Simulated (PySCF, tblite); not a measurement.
# C7H8BN: geometry, infrared bands and NMR shifts

What infrared bands and NMR shifts should C7H8BN (`[BH3-][n+]1cccc(C#C)c1`) show?

The runs use tblite 0.8.0 and PySCF 2.14.0, with density-fitted response routines of our own; the level of theory stands in each step. All values are computed, except where a source is named. Atoms are numbered from 0 throughout.

### Step 1. Starting geometry

17 atoms, charge 0, multiplicity 1; geometry from: force field or distance geometry start.

Bonds of the start (Å): B0–N1 1.53, N1–C2 1.37, C2–C3 1.38, C3–C4 1.39, C4–C5 1.40, C5–C6 1.45, C6–C7 1.21, C5–C8 1.39, C8–N1 1.37, B0–H9 1.20, B0–H10 1.19, B0–H11 1.19, C2–H12 1.10, C3–H13 1.09, C4–H14 1.07, C7–H15 1.05, C8–H16 1.09.

### Step 2. Relaxing the molecule with GFN2-xTB

What the job is given:

```
{"job": {"kind": "relax", "xc": "GFN2-xTB", "basis": "xTB"}, "charge": 0, "multiplicity": 1}
B     -2.301700     1.216400    -0.113500
N     -1.116700     0.269100     0.064400
C     -1.304600    -1.090700     0.046400
C     -0.237800    -1.958900     0.169700
C      1.049500    -1.457300     0.340900
C      1.245100    -0.073700     0.344300
C      2.576200     0.471600     0.493100
C      3.691600     0.926800     0.626600
C      0.152900     0.776300     0.209900
H     -3.311400     0.726800     0.325300
H     -2.125100     2.242000     0.467000
H     -2.462500     1.445100    -1.270800
H     -2.314400    -1.496400    -0.075200
H     -0.396400    -3.037000     0.156700
H      1.884600    -2.126500     0.439600
H      4.657000     1.321500     0.744800
H      0.306700     1.856800     0.214200
```

On the command line:

```console
> OMP_NUM_THREADS=1 python probes_run.py task.json out
```

This one command runs all jobs of the session in turn.

Output:

```text
step      E/eV     max force
  0    -629.83928    1.689
  1    -629.91321    2.199
  2    -629.92798    2.368
  3    -629.99479    0.659
  4    -630.02198    0.440
  5    -630.03539    0.424
  6    -630.04111    0.216
  7    -630.04566    0.137
  8    -630.04873    0.155
  9    -630.05020    0.104
 10    -630.05113    0.129
 11    -630.05206    0.106
 12    -630.05284    0.083
 13    -630.05328    0.044
 14    -630.05347    0.035
 15    -630.05359    0.033
 16    -630.05368    0.027
 17    -630.05375    0.018
 18    -630.05380    0.015
 19    -630.05383    0.014
 20    -630.05387    0.023
 21    -630.05393    0.028
 22    -630.05402    0.025
 23    -630.05412    0.025
 24    -630.05423    0.027
 25    -630.05432    0.034
 26    -630.05441    0.040
 27    -630.05450    0.032
 28    -630.05459    0.027
 29    -630.05465    0.020
 30    -630.05471    0.029
 31    -630.05477    0.030
 32    -630.05483    0.019
 33    -630.05486    0.013
 34    -630.05487    0.008
```

The steps of the relaxation: (not every step is listed)

```tsv
step	energy from step 0 (eV)	largest force (eV/Å)
0	0.0000	1.6893
1	-0.0739	2.1988
2	-0.0887	2.3676
3	-0.1555	0.6587
4	-0.1827	0.4400
5	-0.1961	0.4243
6	-0.2018	0.2159
7	-0.2064	0.1373
8	-0.2094	0.1549
10	-0.2118	0.1288
12	-0.2136	0.0832
14	-0.2142	0.0347
16	-0.2144	0.0275
18	-0.2145	0.0149
20	-0.2146	0.0228
22	-0.2147	0.0252
24	-0.2149	0.0273
26	-0.2151	0.0405
28	-0.2153	0.0267
29	-0.2154	0.0195
30	-0.2154	0.0287
31	-0.2155	0.0296
32	-0.2156	0.0191
33	-0.2156	0.0130
34	-0.2156	0.0084
```

Close pairs (by a distance rule), those that changed most:

```tsv
bond	before (Å)	after (Å)	change (Å)
N1–C8	1.375	1.328	-0.047
N1–C2	1.373	1.332	-0.041
C5–C6	1.446	1.415	-0.031
B0–N1	1.527	1.559	+0.031
C2–H12	1.095	1.079	-0.016
B0–H9	1.205	1.192	-0.013
C6–C7	1.212	1.200	-0.012
C8–H16	1.091	1.080	-0.012
```

The end geometry stands in the next job.

### Step 3. Vibrational analysis with GFN2-xTB

What the job is given:

```
{"job": {"kind": "ir", "xc": "GFN2-xTB", "basis": "xTB"}, "charge": 0, "multiplicity": 1}
B     -2.307159     1.230577    -0.102840
N     -1.101304     0.261805     0.088915
C     -1.278974    -1.058244     0.062675
C     -0.230054    -1.951946     0.172157
C      1.059876    -1.471716     0.319402
C      1.245508    -0.087010     0.343507
C      2.536302     0.473540     0.490543
C      3.638067     0.931900     0.618651
C      0.130540     0.737376     0.226420
H     -3.284620     0.690838     0.315101
H     -2.053420     2.253827     0.453872
H     -2.373360     1.388501    -1.289255
H     -2.298570    -1.392211    -0.051699
H     -0.423794    -3.012624     0.146453
H      1.904856    -2.135744     0.416084
H      4.597608     1.341071     0.731022
H      0.231502     1.812091     0.242362
```

Output:

```text
mode    cm-1     km/mol
  1      49.8      1.05
  2     122.5      1.80
  3     123.2      0.82
  4     154.5      7.51
  5     309.7      7.96
  6     313.2      0.69
  7     394.6      0.09
  8     457.0      2.02
  9     465.6      1.77
 10     493.3      5.62
 11     513.2      5.18
 12     650.8     12.41
 13     664.1      4.02
 14     675.5      1.24
 15     683.0     25.06
 16     789.7     39.11
 17     844.6     29.62
 18     888.8     19.92
 19     895.0      5.05
 20     909.8     12.35
 21     918.5     26.06
 22     924.9      2.65
 23    1011.5      0.31
 24    1084.2      1.23
 25    1121.2      1.96
 26    1147.8     40.76
 27    1179.7     19.01
 28    1208.2     10.55
 29    1235.4     24.55
 30    1245.6     80.27
 31    1252.6     20.84
 32    1306.1      0.63
 33    1397.2      8.40
 34    1442.8     16.67
 35    1549.1     12.36
 36    1565.4     46.75
 37    2259.2      5.45
 38    2364.6    211.66
 39    2434.9    248.68
 40    2451.1    237.21
 41    3097.7      3.61
 42    3102.0      2.58
 43    3104.0      4.94
 44    3111.6     15.57
 45    3396.2     13.92
```

The strongest bands and the atoms that carry them (share of the mass-weighted mode):

```tsv
cm⁻¹	km/mol	atoms
790	39.1	H13 20 %, H14 19 %, H12 18 %, C5 11 %
845	29.6	N1 26 %, C8 10 %
1148	40.8	H13 19 %, H11 19 %, H10 17 %, H9 17 %
1246	80.3	H10 30 %, H9 29 %, H12 11 %
1565	46.8	C8 28 %, C3 26 %, C5 12 %, C4 11 %
2365	211.7	H11 89 %
2435	248.7	H9 46 %, H10 44 %
2451	237.2	H10 48 %, H9 45 %
```

### Step 4. Nuclear shieldings: PBE0/pcSseg-1

Settings changed since step 3:

```diff
@@ -1,2 +1,2 @@
-{"job": {"kind": "ir", "xc": "GFN2-xTB", "basis": "xTB"}, "charge": 0, "multiplicity": 1}
+{"job": {"kind": "nmr", "xc": "PBE0", "basis": "pcSseg-1"}, "charge": 0, "multiplicity": 1}
 B     -2.307159     1.230577    -0.102840
```

Level: GIAO PBE0/pcSseg-1 NMR shielding, non-relativistic, gas phase.

Output:

```text
coarse grid: 14712 points
cycle   1  E = -350.4935893004  dE =  1.644e+00  |g| = 4.617e-01  |ddm| = 4.079e+00
cycle   2  E = -350.4956907555  dE = -2.101e-03  |g| = 4.687e-01  |ddm| = 1.243e+00
cycle   3  E = -350.5541496248  dE = -5.846e-02  |g| = 1.437e-01  |ddm| = 6.327e-01
cycle   4  E = -350.5589825732  dE = -4.833e-03  |g| = 5.745e-02  |ddm| = 1.600e-01
cycle   5  E = -350.5597052099  dE = -7.226e-04  |g| = 2.039e-02  |ddm| = 5.174e-02
cycle   6  E = -350.5598032646  dE = -9.805e-05  |g| = 5.958e-03  |ddm| = 2.432e-02
cycle   7  E = -350.5598117645  dE = -8.500e-06  |g| = 2.099e-03  |ddm| = 7.399e-03
final grid: 143632 points
cycle   8  E = -350.6108258320  dE = -4.515e-05  |g| = 8.333e-03  |ddm| = 6.770e-02
cycle   9  E = -350.6108063169  dE =  1.952e-05  |g| = 1.254e-02  |ddm| = 1.928e-02
cycle  10  E = -350.6108426755  dE = -3.636e-05  |g| = 2.276e-03  |ddm| = 1.166e-02
cycle  11  E = -350.6108440122  dE = -1.337e-06  |g| = 4.156e-04  |ddm| = 2.538e-03
cycle  12  E = -350.6108440453  dE = -3.315e-08  |g| = 2.269e-04  |ddm| = 5.572e-04
cycle  13  E = -350.6108440567  dE = -1.138e-08  |g| = 7.607e-05  |ddm| = 1.943e-04
cycle  14  E = -350.6108440580  dE = -1.258e-09  |g| = 2.115e-05  |ddm| = 7.657e-05
cycle  15  E = -350.6108440581  dE = -1.201e-10  |g| = 6.181e-06  |ddm| = 2.887e-05
converged SCF energy = -350.6108440581

GIAO shielding tensors (ppm)
atom      isotropic    diamagn.    paramagn.     s11        s22        s33       span
  0 B      120.214     186.988     -66.774     94.537    112.708    153.397     58.860
  1 N      -24.681     330.300    -354.981   -177.721   -154.261    257.938    435.660
  2 C       34.043     248.919    -214.876    -61.718     19.951    143.897    205.615
  3 C       56.676     257.166    -200.490    -53.797     46.270    177.556    231.353
  4 C       38.416     248.065    -209.649    -71.998     12.705    174.541    246.539
  5 C       61.185     262.229    -201.044    -40.590     53.336    170.808    211.398
  6 C      102.983     244.804    -141.821      0.122      9.698    299.129    299.007
  7 C       92.533     259.193    -166.659     31.472     40.511    205.618    174.145
  8 C       28.686     249.121    -220.435    -66.884     16.917    136.026    202.910
  9 H       28.887      29.299      -0.412     25.227     28.707     32.728      7.501
 10 H       28.881      29.362      -0.481     25.153     28.700     32.791      7.638
 11 H       28.426      28.963      -0.537     25.100     26.889     33.288      8.189
 12 H       22.763      30.147      -7.384     18.309     22.202     27.778      9.469
 13 H       24.201      29.466      -5.265     21.202     24.243     27.158      5.955
 14 H       23.601      30.501      -6.900     20.680     22.311     27.811      7.131
 15 H       28.592      33.647      -5.055     24.305     25.077     36.395     12.090
 16 H       22.542      31.586      -9.044     17.711     20.697     29.218     11.507
```

It took 31 s on 1 thread of Arm Neoverse V2, shared host; peak memory 0.78 GiB.

The references, computed at this level on geometries of the same kind, shield at (ppm): 1H TMS 31.72, 13C TMS 186.9, 15N NH3 267.7, 11B BF3·OEt2 100.1. Their shielding less the atom's gives the shift. The references are single molecules in the gas phase, so shifts against H2O, NH3, PH3, H3PO4 or CFCl3 are not on the usual liquid scales and can be off by tens of ppm. Atoms listed in one row are averaged.

```tsv
atoms	environment	σ (ppm)	δ (ppm)	δ scaled to CDCl3
C8	aromatic CH next to a ring nitrogen	28.7	158.2	152.5
C2	aromatic CH next to a ring nitrogen	34.0	152.9	147.3
C4	aromatic CH	38.4	148.5	143.0
C3	aromatic CH	56.7	130.2	125.2
C5	substituted aromatic carbon	61.2	125.7	120.8
C7	terminal alkyne carbon	92.5	94.4	90.2
C6	alkyne carbon	103.0	83.9	80.0
H16	hydrogen on an aromatic CH next to a ring nitrogen	22.54	9.18	8.76
H12	hydrogen on an aromatic CH next to a ring nitrogen	22.76	8.95	8.55
H14	hydrogen on an aromatic CH	23.60	8.12	7.76
H13	hydrogen on an aromatic CH	24.20	7.52	7.19
H15	hydrogen on a terminal alkyne carbon	28.59	3.12	3.05
H9, H10, H11	hydrogen on a boron bonded to N	28.73	2.99	–
B0	boron bonded to N, 3 H	120.2	-20.1	–
N1	donor nitrogen of a Lewis adduct	-24.7	292.4	–
```

The scaled column applies a straight-line fit of computed shieldings to shifts measured in CDCl3 (root-mean-square error 0.16 ppm for H, 1.9 ppm for C).

The run also stored atomic charges by several schemes (e):

```tsv
atoms	Mulliken	IAO	Hirshfeld	ESP fit
B0	-0.04	-0.41	-0.11	-0.14
N1	-0.54	0.00	0.03	0.09
C2	0.27	0.01	0.06	0.05
C3	-0.17	-0.16	-0.03	-0.25
C4	0.11	-0.10	-0.01	-0.12
C5	-0.49	-0.02	0.01	0.21
C6	0.48	-0.03	-0.04	-0.16
C7	-0.34	-0.20	-0.08	-0.29
C8	0.39	0.02	0.07	-0.04
```

Mayer bond orders: B0–N1 0.62, N1–C2 1.29, C2–C3 1.41, C3–C4 1.42, C4–C5 1.38, C5–C6 0.98, C6–C7 2.32, C5–C8 1.38, C8–N1 1.30.

Ring of atoms N1, C2, C3, C4, C5, C8: NICS(0) -7.5, NICS(1) -10.3, NICS(1)zz -24.8 ppm (means of both faces).

### Step 5. Summary of results

| quantity | value |
| --- | --- |
| strongest single infrared mode (GFN2-xTB) | 2435 cm⁻¹, 249 km/mol |
| zero-point energy (GFN2-xTB) | 79.1 kcal/mol |
| 13C shifts against TMS (PBE0/pcSseg-1) | 158.2, 152.9, 148.5, 130.2, 125.7, 94.4, 83.9 ppm |
| 1H shifts against TMS (PBE0/pcSseg-1, means over atoms taken as alike) | 9.18, 8.95, 8.12, 7.52, 3.12, 2.99 ppm |
| 11B shifts against BF3·OEt2 (PBE0/pcSseg-1) | -20.1 ppm |
| 15N shifts against NH3 (PBE0/pcSseg-1) | 292.4 ppm |

What this shows: Relaxing lowered the energy by 0.216 eV in 34 steps; the close pair that moved most is N1–C8, from 1.375 to 1.328 Å. All 45 modes are real, so the xTB geometry is a minimum. The strongest single mode, at 2435 cm⁻¹, moves mainly H9 and H10. GFN2-xTB is a fitted tight-binding method: band positions and strengths are rough. Its intensities can rank the bands wrongly. At PBE0/pcSseg-1: The widest tensor belongs to N1: span 436 ppm, with a paramagnetic part of -355 ppm. NICS(1)zz of -25 ppm above the planar ring from N1 marks a diatropic (aromatic) ring current.
